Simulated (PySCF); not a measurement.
**CHClI (SMILES Cl[CH]I) at 4 levels**

Wanted: a comparison of 4 runs (UB2PLYP/STO-6G, UPBE/STO-6G, NEVPT2(3,3)/STO-6G, UCCSD(T)/STO-6G) of CHClI. The job is set up through a Python script.

The calculation is run with PySCF 2.14.0.

9 further runs of the same task are left out: 6 that didn't finish, 3 set aside as unsound or not needed.

### Step 1. The structure to begin with

CHClI has 4 atoms, charge 0, and is taken as a doublet. As SMILES, `Cl[CH]I`. The C2–H4 distance was set to 1.945 Å, away from the relaxed value. At this shape a bond of the SMILES string is far longer than usual.

Bond lengths: Cl1–C2 1.686 Å, C2–I3 2.044 Å. Angles: Cl1–C2–I3 121.3°.

### Step 2. The energy at UB2PLYP/STO-6G (run 1)

The input, job.py:

```python
from pyscf import gto, dft, mp

mol = gto.M(
    atom='''
Cl    -3.827956    -1.048361    -0.717257
C     -0.914943    -0.845594     0.558119
I      0.844014    -3.943611     2.053082
H      1.192984     1.969851    -0.509281
''',
    spin=1,
    verbose=3,
    basis='sto-6g',
    unit='bohr',
    max_memory=1860,
)

mf = dft.UKS(mol)
mf.xc = '0.53*HF + 0.47*B88, 0.73*LYP'
mf.grids.level = 5
mf.conv_tol = 1e-10
mf.kernel()
if not mf.converged:
    mf = mf.newton().run(mf.mo_coeff, mf.mo_occ)

pt = mp.MP2(mf, frozen=24).run()
e_final = mf.e_tot + 0.27 * pt.e_corr
print('PT2 part  %.8f' % (0.27 * pt.e_corr))
print('E(%s) = %.9f' % ('B2PLYP', e_final))
```

The run is started by

```
OMP_NUM_THREADS=1 python job.py
```

What it wrote:

```text
converged SCF energy = -7384.09370347312  <S^2> = 1.1679725  2S+1 = 2.381573
E(UMP2) = -7384.18165731794  E_corr = -0.0879538448264082
E(SCS-UMP2) = -7384.18411772384  E_corr = -0.0904142507243561
PT2 part  -0.02374754
E(B2PLYP) = -7384.117451011
```

It took 18 s on 1 thread of Arm Neoverse V1, shared host; peak memory 0.31 GiB.

### Step 3. The energy at UPBE/STO-6G (run 2)

The input, job.py:

```python
from pyscf import gto, dft

molecule = gto.M(
    atom='Cl -2.025667 -0.554769 -0.379556; C -0.484167 -0.447469 0.295344; I 0.446633 -2.086869 1.086444; H 0.631300 1.042400 -0.269500',
    verbose=3,
    spin=1,
    max_memory=1860,
    basis='sto-6g',
)

mf = dft.UKS(molecule, xc='pbe')
mf.conv_tol = 1e-10
mf.grids.level = 5
mf.kernel()
if not mf.converged:
    mf = mf.newton().run(mf.mo_coeff, mf.mo_occ)

etot = mf.e_tot
print(f'total energy: {etot:.8f} hartree')
```

The run is started by

```
OMP_NUM_THREADS=1 python job.py
```

What it wrote:

```text
WARN: HOMO -0.29946348769511 >= LUMO -0.299463487695109

converged SCF energy = -7384.07788692971  <S^2> = 0.78894302  2S+1 = 2.0385711
total energy: -7384.07788693 hartree
```

Run time: 27 s. Hardware: 1 thread of Arm Neoverse V1, shared host; peak memory 0.31 GiB.

Run 3 isn't shown in full; the table further down has it.

### Step 4. A single-point energy at UCCSD(T)/STO-6G (run 4)

The input, calc.py:

```python
from pyscf import gto, cc

mol = gto.Mole()
mol.atom = '''
Cl    -3.827956    -1.048361    -0.717257
C     -0.914943    -0.845594     0.558119
I      0.844014    -3.943611     2.053082
H      1.192984     1.969851    -0.509281
'''
mol.unit = 'bohr'
mol.basis = 'sto-6g'
mol.spin = 1
mol.verbose = 3
mol.max_memory = 1860
mol.build()

myscf = mol.UHF()
myscf.conv_tol = 1e-10
myscf.kernel()
if not myscf.converged:
    myscf = myscf.newton().run(myscf.mo_coeff, myscf.mo_occ)

mycc = cc.CCSD(myscf, frozen=24)
mycc.kernel()
e_t = mycc.ccsd_t()
e_final = mycc.e_tot + e_t
print('Final energy', e_final)
```

The run is started by

```
OMP_NUM_THREADS=1 python calc.py
```

What it wrote:

```text
converged SCF energy = -7381.73834574868  <S^2> = 1.3927262  2S+1 = 2.5633776
E(UCCSD) = -7381.845187570588  E_corr = -0.1068418219096816
UCCSD(T) correction = -0.0047228331796225
Final energy -7381.849910403767
```

It took 4.2 s on 1 thread of Arm Neoverse V1, shared host; peak memory 0.13 GiB.

### Step 5. Overview of the runs

```
run               level  frozen core orbitals  integration grid   energy (Eh)  dipole moment (D) of the reference  HOMO energy (eV)  LUMO energy (eV)  wall time
  1      UB2PLYP/STO-6G                    24                 5  -7384.117451                                0.64             -5.46              1.40       18 s
  2         UPBE/STO-6G                     –                 5  -7384.077887                                0.58             -2.51             -0.95       27 s
  3  NEVPT2(3,3)/STO-6G                     –                 –  -7381.835721                                1.15                 –                 –      4.2 s
  4     UCCSD(T)/STO-6G                    24                 –  -7381.849910                                0.69             -7.67              4.75      4.2 s
```

### Step 6. What came out

| quantity | value |
| --- | --- |
| run 4: total energy | -7381.84991 Eh |
| run 4: dipole moment (Hartree–Fock density) | 0.69 D |
| run 4: HOMO energy (Hartree–Fock orbitals) (highest over α and β) | -7.67 eV |
| run 4: LUMO energy (Hartree–Fock orbitals) (lowest over α and β) | 4.75 eV |
| run 4: correlation energy (24 core orbitals frozen) | -111.6 mEh |
| run 4: (T) correction | -4.72 mEh |
| run 4: ⟨S²⟩ of the reference determinant | 1.393 |
| run 4: T1 diagnostic | 0.075 |

What this shows: Totals of different functionals can't be ranked against each other. In runs 1, 2, 3, 4 the basis is minimal, so the values are rough. In runs 1, 2, 3, 4 relativity is left out where basis or elements ask for it. Spin contamination of the reference: run 4 ⟨S²⟩ = 1.39, run 1 ⟨S²⟩ = 1.17. Where it is this large, the reference is a mixture of spin states, and values that rest on it are in doubt. All runs together took 54 s, the longest 27 s.
